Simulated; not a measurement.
# Ta4N3: properties of a relaxed candidate

Aim: for this structure of Ta4N3, see whether it has a gap, which orbitals make up the states near it and how charge is shared.

Method: DFT PBE, scalar-relativistic, plane waves, PAW.

1 further run of the same task is left out (set aside as unsound or not needed).

### Step 1. Starting point

The structure is hexagonal, space group P6/mmm (No. 191). The conventional cell has a = 4.022 Å, b = 4.022 Å, c = 10.564 Å, α = 90.00°, β = 90.00°, γ = 120.00°. Around Ta (site symmetry 6/mmm) lie 2 Ta at 2.41 Å. Ta (site symmetry 6/mmm) is surrounded by 6 N at 2.01 Å. Ta (site symmetry 6mm) has 1 Ta at 2.41 Å as nearest neighbours. Around N (site symmetry mmm) lie 2 Ta at 2.01 Å and 4 N at 2.01 Å.

As a file:

```xyz
7
Lattice="4.0220 0.0000 0.0000 -2.0110 3.4832 0.0000 0.0000 0.0000 10.5642" Properties=species:S:1:pos:R:3 pbc="T T T"
Ta    0.0000    0.0000    5.2821
Ta    0.0000    0.0000    0.0000
Ta    0.0000    0.0000    2.8715
Ta    0.0000    0.0000    7.6926
N     2.0110    0.0000    0.0000
N    -1.0055    1.7416    0.0000
N     1.0055    1.7416    0.0000
```

The cell was relaxed beforehand at this level, from a generated guess; it needn't be the stable form of this composition. At a tolerance of 0.05 Å it has space group P6/mmm (No. 191); it has 21.14 Å³/atom, an uncorrected energy of +2.37 eV/atom over the elements.

### Step 2. Bands, states and charges

input.yaml reads:

```yaml
crystal:
  lattice:
    - [4.0220005085, 0.0, 0.0]
    - [-2.0110002543, 3.4831546144, 0.0]
    - [0.0, 0.0, 10.5641664827]
  atoms:
    - { symbol: Ta, position: [0.0, 0.0, 0.5] }
    - { symbol: Ta, position: [0.0, 0.0, 0.0] }
    - { symbol: Ta, position: [0.0, 0.0, 0.2718167637] }
    - { symbol: Ta, position: [0.0, 0.0, 0.7281832363] }
    - { symbol: "N", position: [0.5, 0.0, 0.0] }
    - { symbol: "N", position: [0.0, 0.5, 0.0] }
    - { symbol: "N", position: [0.5, 0.5, 0.0] }
basis:
  ecutwfc: 420
kpoints:
  mp_grid: { grid: [12, 12, 4] }
  band_path:
    path:
      - [[0.0, 0.0, 0.0], [0.5, 0.0, 0.0], [0.33333333, 0.33333333, 0.0], [0.0, 0.0, 0.0], [0.0, 0.0, 0.5], [0.5, 0.0, 0.5], [0.33333333, 0.33333333, 0.5], [0.0, 0.0, 0.5]]
      - [[0.5, 0.0, 0.5], [0.5, 0.0, 0.0]]
      - [[0.33333333, 0.33333333, 0.5], [0.33333333, 0.33333333, 0.0]]
    npoints: 14
hamiltonian:
  xc: pbe
scf:
  occupations: { method: gaussian, width: 0.1 }
  n_extra_bands: 17
output:
  forces: true
  stress: true
  eigenvalues: true
  populations: true
  dos: { projected: true, de: 0.02, nscf_kmesh: { grid: [15, 15, 5] } }
  bader: true
```

Run with:

```console
dft run input.yaml --threads 1 --pin off --max-ram 2560MiB --backend cpu --events-out ev --progress --plain --runs-dir out
```

Log:

```text
Warning: RAYON_NUM_THREADS=1 ignored (pool sized by the plan → 1); use --threads N
scf.n_extra_bands = 17 over 34 filled bands (N_el = 67.0): the run solves 51 bands
Engine: dft, x86_64-unknown-linux-gnu
Pseudopotentials: kind: paw
Pseudopotential: Ta, paw, valence charge 13, recommended cutoff 420 eV (normal), Ta.paw
Pseudopotential: N, paw, valence charge 5, recommended cutoff 420 eV (normal), N.paw
Functional definition: PBE
  parameter kappa = 0.804
  parameter beta = 0.06672455060314922
  exchange = pbe_x(kappa = kappa, mu = beta*pi^2/3)
  correlation = pbe_c(beta = beta)
Crystal: 7 atoms, lattice volume = 147.996 Å³
Basis set: ecut = 420 eV, 2891 PW (Γ), exchange–correlation on 54×54×144 points (8 copies of the dense FFT grid, shifted against one another)
Bands: 51, of which v1, the nominal top of the filled ones, is band 34 counted from 1 (33 counted from 0)
Symmetry: 24 space group operations
Space group: P6/mmm (ITA 191), of the structure as read, at distance tolerance 5.3e-5 Å
k-points: 57 of 576
Non-local potential: Ta, projectors of the file, l = 0: 3, l = 1: 2, l = 2: 2, l = 3: 1
Non-local potential: N, projectors of the file, l = 0: 2, l = 1: 2, l = 2: 1
PAW form: soft (Blöchl's): semilocal exchange-correlation on the pseudo side does not see the compensation charge
PAW one-centre angular grid: Ta, 590 points (default); XC on 64 Gauss nodes
PAW one-centre angular grid: N, 110 points (default); XC on 64 Gauss nodes
Initial density: superposition of atomic densities (neutral atoms: chi_scale 0, normalization atom), corrected by the library's trained network
Initial wavefunctions: pseudopotential atomic-orbital guess
Functional: x = pbe(κ = 0.804, μ = 0.2195149727645171), c = pbe(β = 0.06672455060314922)
SCF iter   1: F=—  HF=-40864.604637 eV  |F-HF|=—  |Δ(HF+E_count)|=         —  Δρ=1.37e-2  dr2=1.75e0  ethr=1.77e-3  ⟨swp⟩=5.3  Hψ=11382  notcnv=0  defer=67
preconditioner: auto → Kerker (q_TF=auto, 2.391 Å⁻¹)  [metal: Δε(μ)=0.003 eV  Ē_g=7.253 eV  σ=0.100 eV  W_gap=0.02  n_scr=38 (ndim 8)  ℏωp=18.0 eV  f_vac=0.000  D(μ)=7.00/eV (n_scr^D=50)]
SCF iter   2: F=—  HF=-40864.523467 eV  |F-HF|=—  |Δ(HF+E_count)|=   8.12e-2  Δρ=7.86e-3  dr2=6.42e-1  ethr=1.77e-3  ⟨swp⟩=1.0  Hψ=3363  notcnv=0  defer=70
SCF iter   3: F=—  HF=-40864.481218 eV  |F-HF|=—  |Δ(HF+E_count)|=   4.22e-2  Δρ=1.33e-3  dr2=3.37e-3  ethr=9.59e-4  ⟨swp⟩=2.0  Hψ=2923  notcnv=0  defer=71
SCF iter   4: F=—  HF=-40864.480106 eV  |F-HF|=—  |Δ(HF+E_count)|=   1.11e-3  Δρ=3.07e-4  dr2=1.25e-3  ethr=5.03e-6  ⟨swp⟩=2.0  Hψ=4199  notcnv=0  defer=323
SCF iter   5: F=—  HF=-40864.480030 eV  |F-HF|=—  |Δ(HF+E_count)|=   7.61e-5  Δρ=1.03e-4  dr2=4.91e-5  ethr=1.87e-6  ⟨swp⟩=1.3  Hψ=2442  notcnv=0  defer=323
SCF iter   6: F=—  HF=-40864.479977 eV  |F-HF|=—  |Δ(HF+E_count)|=   5.35e-5  Δρ=3.54e-5  dr2=1.17e-5  ethr=7.33e-8  ⟨swp⟩=2.0  Hψ=2999  notcnv=0  defer=336
SCF iter   7: F=—  HF=-40864.479976 eV  |F-HF|=—  |Δ(HF+E_count)|=   8.52e-7  Δρ=1.43e-5  dr2=8.88e-7  ethr=1.75e-8  ⟨swp⟩=2.0  Hψ=2963  notcnv=0  defer=336
SCF iter   8: F=-40864.479976 eV  HF=-40864.479976 eV  |F-HF|=8.74e-9  |Δ(HF+E_count)|=   3.92e-8  Δρ=2.66e-6  dr2=2.31e-8  ethr=1.49e-10  ⟨swp⟩=10.3  Hψ=11657  notcnv=0
SCF 1 converged in 8 iterations: F = -40864.479976 eV  dr2 = 2.31e-8
NSCF: frozen V_eff on 129 k-points
NSCF: frozen V_eff on 81 k-points
SCF converged after 8 iterations
Free energy (F): -40864.479976 eV
Harris-Foulkes:  -40864.479976 eV  (|F-HF|=8.74e-9)
Internal energy: -40864.440938 eV  (E = F + TS)
E sigma→0 (E₀):  -40864.460457 eV
Entropy (-TS):   -0.039038 eV (-5.577 meV/atom)
Fermi energy:    9.315333 eV
--- Per-component energies (eV) ---
  E_band       = -918.681867
  E_kinetic    = 1829.391687
  E_local      = -5688.856986  (includes V_loc(G=0)·N_el)
  E_nonlocal   = 203.492097
  E_hartree    = 2133.539117
  E_xc         = -1039.010236
  E_vxc        = -1025.082116  (∫ρ·V_xc dr)
  E_paw        = -33965.257763  (= ΣΔE_a)
  E_vpaw       = -504.701976  (= ΣTr[D̂ρ^β])
  E_aug_tail   = 0.000828  (compensation charges beyond the density's cutoff)
  E_ewald      = -4337.739681
  E_smearing   = -0.039038  (= −TS)
  E_closure    = 0.000000  (closes the sum)
  Σ components = -40864.479976   (vs F -40864.479976, Δ=0.00e0)
--- Forces (eV/Å), atoms counted from 1 ---
  atom   1  Ta    -0.00000000     0.00000000     0.00000000
  atom   2  Ta    -0.00000000     0.00000000     0.00000000
  atom   3  Ta     0.00000000     0.00000000    -0.00012449
  atom   4  Ta     0.00000000    -0.00000000     0.00012449
  atom   5  N     -0.00000000     0.00000000     0.00000000
  atom   6  N     -0.00000000     0.00000000     0.00000000
  atom   7  N     -0.00000000    -0.00000000     0.00000000
  max |Σ_I F_I| component: 2.89e-19 eV/Å
--- Stress (GPa, compression-positive) ---
        0.006169       0.000000       0.000000
        0.000000       0.006169       0.000000
        0.000000       0.000000       0.013067
  P = ⅓ Tr σ = 0.0085 GPa (0.085 kbar)
--- Band table (eV; the first three rows and the last of 57) ---
  k-point 0: bands = ["-59.4708", "-59.4495", "-58.7796", "-57.9052", "-26.6007", "-25.9998", "-25.9998", "-25.9688", "-25.9688", "-25.7923", "-25.3695", "-25.3695", "-24.7450", "-24.7450", "-24.6665", "-24.2306", "-8.8593", "-3.1941", "-3.1941", "1.5288", "3.7905", "4.2355", "5.4523", "5.4523", "6.5196", "6.6493", "7.6960", "7.9979", "7.9979", "8.7979", "8.7979", "9.0925", "9.0925", "9.7561", "9.9010", "9.9010", "9.9644", "10.1034", "10.1034", "10.3460", "10.3460", "10.6828", "10.6828", "11.1298", "13.0738", "13.9295", "13.9295", "14.3495", "14.3495", "15.7616", "15.7616"]
  k-point 1: bands = ["-59.4707", "-59.4496", "-58.7796", "-57.9052", "-26.5924", "-25.9995", "-25.9995", "-25.9691", "-25.9691", "-25.8179", "-25.3695", "-25.3695", "-24.7450", "-24.7450", "-24.6113", "-24.2687", "-8.8592", "-3.1941", "-3.1941", "1.5288", "3.6517", "4.5743", "5.4511", "5.4511", "6.0407", "6.9009", "7.8348", "8.0783", "8.0783", "8.7449", "8.7449", "8.7797", "9.2134", "9.2134", "9.4977", "9.4977", "9.7940", "9.7940", "10.7231", "10.7231", "11.0368", "11.0886", "11.0886", "11.1297", "13.0986", "13.5720", "13.5720", "14.3534", "14.3534", "15.7615", "15.7615"]
  k-point 2: bands = ["-59.4706", "-59.4497", "-58.7796", "-57.9052", "-26.5837", "-25.9993", "-25.9993", "-25.9694", "-25.9694", "-25.8430", "-25.3694", "-25.3694", "-24.7450", "-24.7450", "-24.5407", "-24.3232", "-8.8592", "-3.1941", "-3.1941", "1.5287", "3.5711", "5.0580", "5.4500", "5.4500", "5.4897", "7.1811", "7.6972", "8.1848", "8.1848", "8.4685", "8.7081", "8.7081", "9.1740", "9.1740", "9.3637", "9.3637", "9.6465", "9.6465", "10.7583", "10.7583", "11.1295", "11.5186", "11.6290", "11.6290", "13.1263", "13.1263", "13.2476", "14.3553", "14.3553", "15.7613", "15.7613"]
  k-point 56: bands = ["-59.4700", "-59.4490", "-58.7790", "-57.9044", "-26.5796", "-26.0174", "-26.0174", "-25.9868", "-25.9868", "-25.8392", "-25.3864", "-25.3864", "-24.8161", "-24.8161", "-24.5320", "-24.3212", "-5.7896", "-5.7896", "-3.4941", "3.9239", "3.9239", "4.7858", "4.7858", "5.0136", "6.3235", "7.1857", "7.3137", "7.3137", "8.1234", "8.1234", "8.6387", "9.1618", "9.1618", "9.2614", "9.2614", "9.8849", "9.8849", "9.9884", "10.7711", "10.8732", "10.8732", "11.9249", "12.0545", "12.0545", "12.2348", "12.8724", "12.8724", "13.3660", "13.5497", "14.2326", "14.2326"]
--- Löwdin populations: 7 sites ---
  site symbol       q [e]
     0     Ta     12.8366
     1     Ta     12.2253
     2     Ta     12.7161
     3     Ta     12.7161
     4      N      5.3539
     5      N      5.3539
     6      N      5.3539
  spilling = 0.006633 (of n_electrons = 67.000000)
--- Bader charges: 7 sites ---
  site symbol  charge [e]  shift [e]
     0     Ta     -0.0659     0.0001
     1     Ta      1.9214     0.0061
     2     Ta      0.2309     0.0000
     3     Ta      0.2308     0.0000
     4      N     -0.7724     0.0020
     5      N     -0.7724     0.0020
     6      N     -0.7724     0.0020
  estimated error of the sums over rays = 3.6e-4 e
```

It took 70 s on 1 thread of Intel Xeon 6975P-C (Granite Rapids), shared host; peak memory 0.85 GiB.

Per atom:

```tsv
atom	Löwdin electrons	Bader charge (e)	Bader volume (Å³)
Ta1	12.84	-0.07	33.9
Ta2	12.23	+1.92	12.4
Ta3	12.72	+0.23	34.4
Ta4	12.72	+0.23	34.4
N5	5.35	-0.77	11.0
N6	5.35	-0.77	11.0
N7	5.35	-0.77	11.0
```

The Löwdin counts miss 0.44 of the 67 electrons, which the atomic orbitals do not span, so they are no charges.

bands.tsv at the labelled points (eV, zero at the Fermi level; the bands nearest the Fermi level):

| point | band 31 | band 32 | band 33 | band 34 | band 35 | band 36 | band 37 | band 38 |
| --- | --- | --- | --- | --- | --- | --- | --- | --- |
| Γ | -0.52 | -0.22 | -0.22 | 0.44 | 0.59 | 0.59 | 0.65 | 0.79 |
| M | -1.04 | -0.80 | -0.35 | -0.14 | 0.50 | 0.53 | 0.56 | 0.68 |
| K | -0.15 | -0.15 | -0.01 | -0.01 | 0.32 | 0.33 | 0.33 | 0.61 |
| Γ | -0.52 | -0.22 | -0.22 | 0.44 | 0.59 | 0.59 | 0.65 | 0.79 |
| A | -0.61 | -0.61 | -0.14 | -0.14 | 0.05 | 0.05 | 0.33 | 0.33 |
| L | -1.07 | -0.96 | -0.95 | -0.35 | 0.43 | 0.69 | 0.80 | 1.28 |
| H | -0.68 | -0.15 | -0.15 | -0.05 | -0.05 | 0.57 | 0.57 | 0.67 |
| A | -0.61 | -0.61 | -0.14 | -0.14 | 0.05 | 0.05 | 0.33 | 0.33 |
| L | -1.07 | -0.96 | -0.95 | -0.35 | 0.43 | 0.69 | 0.80 | 1.28 |
| M | -1.04 | -0.80 | -0.35 | -0.14 | 0.50 | 0.53 | 0.56 | 0.68 |
| H | -0.68 | -0.15 | -0.15 | -0.05 | -0.05 | 0.57 | 0.57 | 0.67 |
| K | -0.15 | -0.15 | -0.01 | -0.01 | 0.32 | 0.33 | 0.33 | 0.61 |

Counts of states by energy window (eV from the Fermi level), total and by projection:

```
from  to  total  Ta 6s  Ta 5d  N 2p
  -7  -6   1.27   0.03   0.16  0.95
  -6  -5   3.44   0.19   0.81  2.28
  -5  -4   1.73   0.42   0.31  0.92
  -4  -3   3.17   0.85   1.00  1.16
  -3  -2   4.85   0.76   2.73  1.17
  -2  -1   7.84   0.57   5.06  1.85
  -1   0   5.93   0.51   3.85  1.31
   0   1   8.93   0.61   6.80  1.13
   1   2   6.79   0.75   5.17  0.56
   2   3   5.58   0.52   3.43  0.77
   3   4   4.79   0.28   2.46  1.28
```

The solved bands begin to run out at 4.8 eV, so nothing above is shown.

A further 39 or so states lie below the table's range.

### Step 3. Summary of results

| quantity | value |
| --- | --- |
| gap | none (metal) |
| states at the Fermi level | 8.72 per eV per cell |
| Bader charges | Ta -0.07 to +1.92, N -0.77 e |

**Reading.** Bands cross the Fermi level: a metal at this level of theory. Of the projected weight within 0.25 eV of the Fermi level, the largest part is Ta 5d (78 %). Bader charges reach 1.9 e, so charge transfer in this metal is strong. These runs have no spin-orbit coupling; with Ta it would split and shift bands. The final runs have no spin polarisation, so no magnetic state was tried and one may lie lower.
